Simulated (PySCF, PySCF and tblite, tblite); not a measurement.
# cyclopropylboronic acid (C₃H₇BO₂): a path driven as rotation about a bond, and NMR exchange

Aim: the barrier and rate of rotation about a bond in cyclopropylboronic acid (C₃H₇BO₂) (`OB(O)C1CC1`), and what it does to NMR lines.

Computed with tblite 0.8.0 (tight binding) and PySCF 2.14.0 (DFT, with response routines of our own); each step states its level. Atoms count from 0 throughout.

## 1. The starting structure

13 atoms, charge 0, multiplicity 1; geometry from: force field or distance geometry start.

Bonds of the start (Å): B1–C3 1.60, B1–O2 1.47, C3–C4 1.54, C3–C5 1.53, C3–H8 1.10, C4–C5 1.53, C4–H10 1.11, C4–H9 1.11, C5–H11 1.11, C5–H12 1.11, O0–B1 1.47, O0–H6 0.99, O2–H7 0.99.

## 2. GFN2-xTB relaxation, start minimum

Job settings and geometry (Å):

```
{"job": {"xc": "GFN2-xTB", "basis": "xTB", "kind": "relax"}, "charge": 0, "multiplicity": 1}
O      2.248100     1.077200     0.561200
B      1.232700     0.195800    -0.029600
O      1.664600    -1.087200    -0.598200
C     -0.301000     0.645700    -0.034900
C     -1.223600    -0.276600     0.775800
C     -1.285700    -0.274900    -0.752100
H      2.533800     1.656600    -0.194000
H      1.620300    -1.723700     0.153300
H     -0.575500     1.708600     0.019900
H     -0.779600    -1.200900     1.198400
H     -2.087800     0.235200     1.244200
H     -0.872200    -1.199300    -1.210700
H     -2.178400     0.244000    -1.151100
```

The run is started by

```
OMP_NUM_THREADS=1 python ens_run.py task.json out
```

One launch serves the whole session.

The program printed:

```text
step      E/eV     max force
  0    -526.75376    2.786
  1    -527.08881    1.853
  2    -527.29040    1.349
  3    -527.32582    0.651
  4    -527.36480    0.434
  5    -527.37690    0.461
  6    -527.40595    0.246
  7    -527.41188    0.175
  8    -527.41565    0.169
  9    -527.41921    0.170
 10    -527.42527    0.279
 11    -527.43657    0.455
 12    -527.45204    1.118
 13    -527.47981    0.975
 14    -527.52633    2.436
 15    -527.42067    3.993
 16    -527.65641    0.811
 17    -527.70024    0.979
 18    -527.78570    2.244
 19    -527.87471    0.740
 20    -527.92590    0.748
 21    -527.95895    2.188
 22    -528.04013    0.777
 23    -528.07828    0.665
 24    -528.12673    1.621
 25    -528.15886    0.520
 26    -528.17737    0.435
 27    -528.21681    0.570
 28    -528.23370    0.481
 29    -528.25060    0.275
 30    -528.25788    0.252
 31    -528.26781    0.304
 32    -528.27427    0.227
 33    -528.27863    0.173
 34    -528.28180    0.180
 35    -528.28603    0.219
 36    -528.29083    0.232
 37    -528.29453    0.159
 38    -528.29713    0.107
 39    -528.29931    0.142
 40    -528.30150    0.151
 41    -528.30336    0.104
 42    -528.30477    0.117
 43    -528.30614    0.108
 44    -528.30790    0.119
 45    -528.30974    0.118
 46    -528.31081    0.083
 47    -528.31119    0.060
 48    -528.31146    0.048
 49    -528.31185    0.065
 50    -528.31226    0.068
 51    -528.31256    0.045
 52    -528.31271    0.049
 53    -528.31282    0.040
 54    -528.31294    0.027
 55    -528.31302    0.026
 56    -528.31307    0.018
 57    -528.31310    0.016
 58    -528.31314    0.022
 59    -528.31318    0.021
 60    -528.31321    0.013
 61    -528.31322    0.010
 62    -528.31323    0.009
 63    -528.31324    0.007
 64    -528.31324    0.005
 65    -528.31325    0.005
 66    -528.31325    0.006
 67    -528.31325    0.007
 68    -528.31326    0.006
 69    -528.31326    0.004
 70    -528.31327    0.005
 71    -528.31327    0.005
 72    -528.31328    0.006
 73    -528.31328    0.006
 74    -528.31328    0.006
 75    -528.31329    0.007
 76    -528.31329    0.007
 77    -528.31330    0.008
 78    -528.31330    0.005
 79    -528.31331    0.003
```

Relaxing gained 1.560 eV and moved the atoms by 0.38 Å on average (rms).

## 3. Relaxed scan, rotation

Job settings and geometry (Å):

```
{"job": {"xc": "GFN2-xTB", "basis": "xTB", "coordinate": [["t", [0, 1, 2, 7], 0.5], ["t", [3, 1, 2, 7], 0.5]], "kind": "drive"}, "charge": 0, "multiplicity": 1}
O      2.315722     0.842221     0.039149
B      1.230583     0.013535    -0.008333
O      1.461702    -1.315371    -0.070357
C     -0.251978     0.541697     0.005943
C     -1.329094    -0.224708     0.740702
C     -1.334474    -0.200354    -0.744974
H      2.133559     1.778516     0.084738
H      2.392200    -1.541730    -0.074663
H     -0.376990     1.621331     0.025462
H     -1.035644    -1.140000     1.229661
H     -2.078493     0.342106     1.272871
H     -1.043049    -1.099056    -1.264930
H     -2.088432     0.382299    -1.252996
```

The program printed:

```text
point  coordinate     E/eV
  0    104.500     -528.28331
  1    119.100     -528.20262
  2    133.900     -528.08568
  3    148.900     -527.95974
  4    164.300     -527.85721
  5    179.900     -527.80827
  6    195.400     -527.82304
  7    210.700     -527.89124
  8    225.800     -527.98050
  9    240.700     -528.06648
 10    255.300     -528.12465
 11    270.000     -528.14492
```

The highest point is number 5, 11.0 kcal/mol above the first.

## 4. Nudged elastic band, leg 1

Changed since step 3:

```diff
@@ -1,2 +1,2 @@
-{"job": {"xc": "GFN2-xTB", "basis": "xTB", "coordinate": [["t", [0, 1, 2, 7], 0.5], ["t", [3, 1, 2, 7], 0.5]], "kind": "drive"}, "charge": 0, "multiplicity": 1}
+{"job": {"xc": "GFN2-xTB", "basis": "xTB", "kind": "neb"}, "charge": 0, "multiplicity": 1}
 O      2.315722     0.842221     0.039149
```

The program printed:

```text
image   E - E0 / eV
  0       0.0000
  1       0.0626
  2       0.3057
  3       0.5069
  4       0.3453
  5       0.1894
  6       0.1667
```

The highest point is number 3, 11.7 kcal/mol above the first.

## 5. Saddle search, leg 1

Job settings and geometry (Å):

```
{"job": {"xc": "GFN2-xTB", "basis": "xTB", "kind": "saddle"}, "charge": 0, "multiplicity": 1}
O      2.312580     0.991585    -0.028638
B      1.302743     0.094022    -0.100533
O      1.643680    -1.209073    -0.347869
C     -0.208631     0.551401    -0.000523
C     -1.232085    -0.282718     0.740698
C     -1.292578    -0.200365    -0.741493
H      2.069289     1.913920     0.037942
H      1.742545    -1.822860     0.369190
H     -0.378271     1.622865     0.070573
H     -0.904273    -1.208637     1.188776
H     -1.979045     0.239763     1.319586
H     -0.990594    -1.064663    -1.312115
H     -2.085360     0.374760    -1.195592
```

The program printed:

```text
step      E/eV     max force
  0    -527.80638   0.0151
  1    -527.80768   0.0564
  2    -527.80742   0.0159
  3    -527.80777   0.0157
  4    -527.80790   0.0228
  5    -527.80792   0.0017
lowest wavenumbers (cm-1): -627.1 49.1 170.1 189.8 359.6 468.7
```

Point group C1; 1 imaginary mode, 627i cm⁻¹, carried by H7, O2. Steps downhill from it reached both ends.

## 6. Shieldings, start: BHandHLYP/pcSseg-1 in methanol

Job settings and geometry (Å):

```
{"job": {"kind": "nmr", "xc": "BHandHLYP", "basis": "pcSseg-1", "solvent": "methanol", "pop": false}, "charge": 0, "multiplicity": 1}
O      2.315722     0.842221     0.039149
B      1.230583     0.013535    -0.008333
O      1.461702    -1.315371    -0.070357
C     -0.251978     0.541697     0.005943
C     -1.329094    -0.224708     0.740702
C     -1.334474    -0.200354    -0.744974
H      2.133559     1.778516     0.084738
H      2.392200    -1.541730    -0.074663
H     -0.376990     1.621331     0.025462
H     -1.035644    -1.140000     1.229661
H     -2.078493     0.342106     1.272871
H     -1.043049    -1.099056    -1.264930
H     -2.088432     0.382299    -1.252996
```

The program printed:

```text
coarse grid: 10856 points
cycle   1  E = -293.5850009262  dE =  1.050e+00  |g| = 7.763e-01  |ddm| = 3.015e+00
cycle   2  E = -293.5919649729  dE = -6.964e-03  |g| = 7.952e-01  |ddm| = 8.705e-01
cycle   3  E = -293.6963525180  dE = -1.044e-01  |g| = 4.362e-02  |ddm| = 4.503e-01
cycle   4  E = -293.6966906389  dE = -3.381e-04  |g| = 2.153e-02  |ddm| = 4.520e-02
cycle   5  E = -293.6967994704  dE = -1.088e-04  |g| = 4.436e-03  |ddm| = 1.893e-02
cycle   6  E = -293.6968041290  dE = -4.659e-06  |g| = 8.221e-04  |ddm| = 3.733e-03
final grid: 104856 points
cycle   7  E = -293.7383971915  dE = -2.328e-05  |g| = 3.203e-03  |ddm| = 1.277e-02
cycle   8  E = -293.7383978690  dE = -6.774e-07  |g| = 2.892e-03  |ddm| = 4.575e-03
cycle   9  E = -293.7383997842  dE = -1.915e-06  |g| = 1.988e-04  |ddm| = 1.990e-03
cycle  10  E = -293.7383997913  dE = -7.114e-09  |g| = 1.646e-04  |ddm| = 3.073e-04
cycle  11  E = -293.7383997960  dE = -4.750e-09  |g| = 2.127e-05  |ddm| = 1.050e-04
cycle  12  E = -293.7383997961  dE = -1.234e-10  |g| = 3.565e-06  |ddm| = 2.849e-05
converged SCF energy = -293.7383997961

GIAO shielding tensors (ppm)
atom      isotropic    diamagn.    paramagn.     s11        s22        s33       span
  0 O      217.725     388.644    -170.919     97.856    272.675    282.643    184.787
  1 B       71.913     191.761    -119.848     45.275     76.535     93.929     48.654
  2 O      243.397     390.016    -146.619    147.293    286.326    296.572    149.279
  3 C      191.097     255.407     -64.311    156.805    176.280    240.206     83.400
  4 C      183.128     251.351     -68.223    156.413    175.860    217.111     60.698
  5 C      183.233     251.414     -68.181    156.529    175.789    217.381     60.852
  6 H       26.650      31.773      -5.123     20.295     23.582     36.073     15.778
  7 H       27.502      29.455      -1.953     20.467     22.544     39.495     19.028
  8 H       32.243      33.439      -1.196     24.814     29.234     42.681     17.867
  9 H       31.488      31.635      -0.147     25.156     28.793     40.514     15.358
 10 H       31.239      30.624       0.615     25.232     26.534     41.952     16.720
 11 H       31.477      31.652      -0.175     25.102     28.826     40.502     15.400
 12 H       31.244      30.619       0.625     25.227     26.549     41.957     16.730
```

Wall time 10 s (1 thread of Arm Neoverse V2, shared host); peak memory 0.68 GiB.

In short: HOMO -9.41 eV, LUMO 2.30 eV; dipole 1.87 D.

## 7. Shieldings, saddle of leg 1: BHandHLYP/pcSseg-1 in methanol

Job settings and geometry (Å):

```
{"job": {"kind": "nmr", "xc": "BHandHLYP", "basis": "pcSseg-1", "solvent": "methanol", "pop": false}, "charge": 0, "multiplicity": 1}
O      2.312937     0.984563    -0.100472
B      1.296275     0.092189    -0.088867
O      1.623042    -1.224740    -0.277965
C     -0.211002     0.555994     0.033069
C     -1.236481    -0.313221     0.728245
C     -1.285646    -0.168404    -0.749378
H      2.078172     1.911055    -0.078060
H      1.748225    -1.797080     0.468688
H     -0.381712     1.623587     0.145793
H     -0.903985    -1.255794     1.136354
H     -1.992626     0.177012     1.323301
H     -0.970704    -1.005872    -1.352122
H     -2.076496     0.420711    -1.188586
```

The program printed:

```text
coarse grid: 10856 points
cycle   1  E = -293.5667703525  dE =  1.045e+00  |g| = 7.945e-01  |ddm| = 3.013e+00
cycle   2  E = -293.5708835615  dE = -4.113e-03  |g| = 8.210e-01  |ddm| = 9.392e-01
cycle   3  E = -293.6824518632  dE = -1.116e-01  |g| = 4.702e-02  |ddm| = 5.074e-01
cycle   4  E = -293.6828230195  dE = -3.712e-04  |g| = 2.511e-02  |ddm| = 4.774e-02
cycle   5  E = -293.6829678614  dE = -1.448e-04  |g| = 4.596e-03  |ddm| = 2.049e-02
cycle   6  E = -293.6829722131  dE = -4.352e-06  |g| = 1.346e-03  |ddm| = 3.751e-03
final grid: 104856 points
cycle   7  E = -293.7245534627  dE = -2.212e-05  |g| = 3.291e-03  |ddm| = 1.224e-02
cycle   8  E = -293.7245539482  dE = -4.855e-07  |g| = 3.136e-03  |ddm| = 4.516e-03
cycle   9  E = -293.7245559999  dE = -2.052e-06  |g| = 2.433e-04  |ddm| = 2.008e-03
cycle  10  E = -293.7245560078  dE = -7.871e-09  |g| = 1.906e-04  |ddm| = 3.130e-04
cycle  11  E = -293.7245560146  dE = -6.774e-09  |g| = 1.724e-05  |ddm| = 1.250e-04
cycle  12  E = -293.7245560147  dE = -9.743e-11  |g| = 4.808e-06  |ddm| = 2.764e-05
converged SCF energy = -293.7245560147

GIAO shielding tensors (ppm)
atom      isotropic    diamagn.    paramagn.     s11        s22        s33       span
  0 O      188.896     387.630    -198.734     39.042    259.459    268.187    229.144
  1 B       68.197     191.125    -122.928     36.328     78.100     90.162     53.834
  2 O      286.996     391.344    -104.348    207.891    303.302    349.794    141.903
  3 C      188.255     256.239     -67.984    150.940    174.662    239.163     88.223
  4 C      183.797     251.541     -67.744    157.514    176.958    216.919     59.405
  5 C      183.063     251.599     -68.536    156.189    176.102    216.899     60.710
  6 H       25.963      31.386      -5.424     20.274     23.400     34.214     13.940
  7 H       29.424      31.146      -1.722     20.982     23.481     43.809     22.828
  8 H       32.147      33.808      -1.661     24.757     29.265     42.418     17.661
  9 H       31.514      32.322      -0.808     25.210     28.805     40.525     15.315
 10 H       31.250      30.901       0.349     25.195     26.550     42.004     16.808
 11 H       31.486      31.835      -0.349     25.161     28.891     40.407     15.245
 12 H       31.245      30.841       0.404     25.220     26.527     41.987     16.766
```

Run time: 10 s. Hardware: 1 thread of Arm Neoverse V2, shared host; peak memory 0.72 GiB.

This run: HOMO -9.32 eV, LUMO 2.08 eV; dipole 2.70 D.

## 8. Shieldings, end: BHandHLYP/pcSseg-1 in methanol

Job settings and geometry (Å):

```
{"job": {"kind": "nmr", "xc": "BHandHLYP", "basis": "pcSseg-1", "solvent": "methanol", "pop": false}, "charge": 0, "multiplicity": 1}
O      2.356575     1.055161    -0.067221
B      1.362735     0.135341    -0.047119
O      1.758835    -1.157344    -0.078800
C     -0.167795     0.552419     0.010902
C     -1.168564    -0.282727     0.777584
C     -1.219795    -0.260049    -0.710038
H      2.081330     1.969524    -0.044366
H      1.051171    -1.799990    -0.063883
H     -0.369590     1.619845     0.033826
H     -0.814355    -1.176225     1.272040
H     -1.942098     0.231610     1.327559
H     -0.901896    -1.137847    -1.254610
H     -2.028895     0.269931    -1.189429
```

The program printed:

```text
coarse grid: 10856 points
cycle   1  E = -293.5805647454  dE =  1.052e+00  |g| = 7.829e-01  |ddm| = 3.010e+00
cycle   2  E = -293.5840128291  dE = -3.448e-03  |g| = 8.142e-01  |ddm| = 9.226e-01
cycle   3  E = -293.6936707942  dE = -1.097e-01  |g| = 4.749e-02  |ddm| = 4.972e-01
cycle   4  E = -293.6940649979  dE = -3.942e-04  |g| = 2.380e-02  |ddm| = 4.735e-02
cycle   5  E = -293.6942004404  dE = -1.354e-04  |g| = 4.254e-03  |ddm| = 2.011e-02
cycle   6  E = -293.6942047446  dE = -4.304e-06  |g| = 5.367e-04  |ddm| = 3.778e-03
final grid: 104856 points
cycle   7  E = -293.7366437988  dE = -2.524e-05  |g| = 3.176e-03  |ddm| = 1.379e-02
cycle   8  E = -293.7366445595  dE = -7.608e-07  |g| = 2.799e-03  |ddm| = 4.543e-03
cycle   9  E = -293.7366463942  dE = -1.835e-06  |g| = 1.320e-04  |ddm| = 1.933e-03
cycle  10  E = -293.7366464023  dE = -8.071e-09  |g| = 4.047e-05  |ddm| = 3.120e-04
cycle  11  E = -293.7366464027  dE = -4.027e-10  |g| = 1.940e-05  |ddm| = 5.547e-05
converged SCF energy = -293.7366464027

GIAO shielding tensors (ppm)
atom      isotropic    diamagn.    paramagn.     s11        s22        s33       span
  0 O      216.883     387.425    -170.542     89.048    280.557    281.045    191.997
  1 B       71.826     191.805    -119.980     46.732     74.383     94.362     47.629
  2 O      239.702     390.140    -150.438    121.844    278.544    318.718    196.874
  3 C      190.405     257.192     -66.787    156.703    175.137    239.375     82.672
  4 C      183.808     252.212     -68.404    156.577    176.310    218.538     61.961
  5 C      183.811     252.221     -68.410    156.589    176.336    218.508     61.918
  6 H       26.589      31.509      -4.919     20.339     23.949     35.480     15.142
  7 H       27.659      33.057      -5.398     19.384     28.185     35.409     16.025
  8 H       32.168      34.099      -1.930     24.753     29.146     42.606     17.853
  9 H       31.581      32.527      -0.946     25.319     28.947     40.478     15.159
 10 H       31.227      31.140       0.086     25.129     26.532     42.019     16.890
 11 H       31.581      32.520      -0.940     25.321     28.942     40.479     15.158
 12 H       31.228      31.139       0.089     25.131     26.532     42.021     16.890
```

It took 9.5 s on 1 thread of Arm Neoverse V2, shared host; peak memory 0.69 GiB.

This run: HOMO -9.41 eV, LUMO 2.13 eV; dipole 3.58 D.

[end of part 1 of 3]
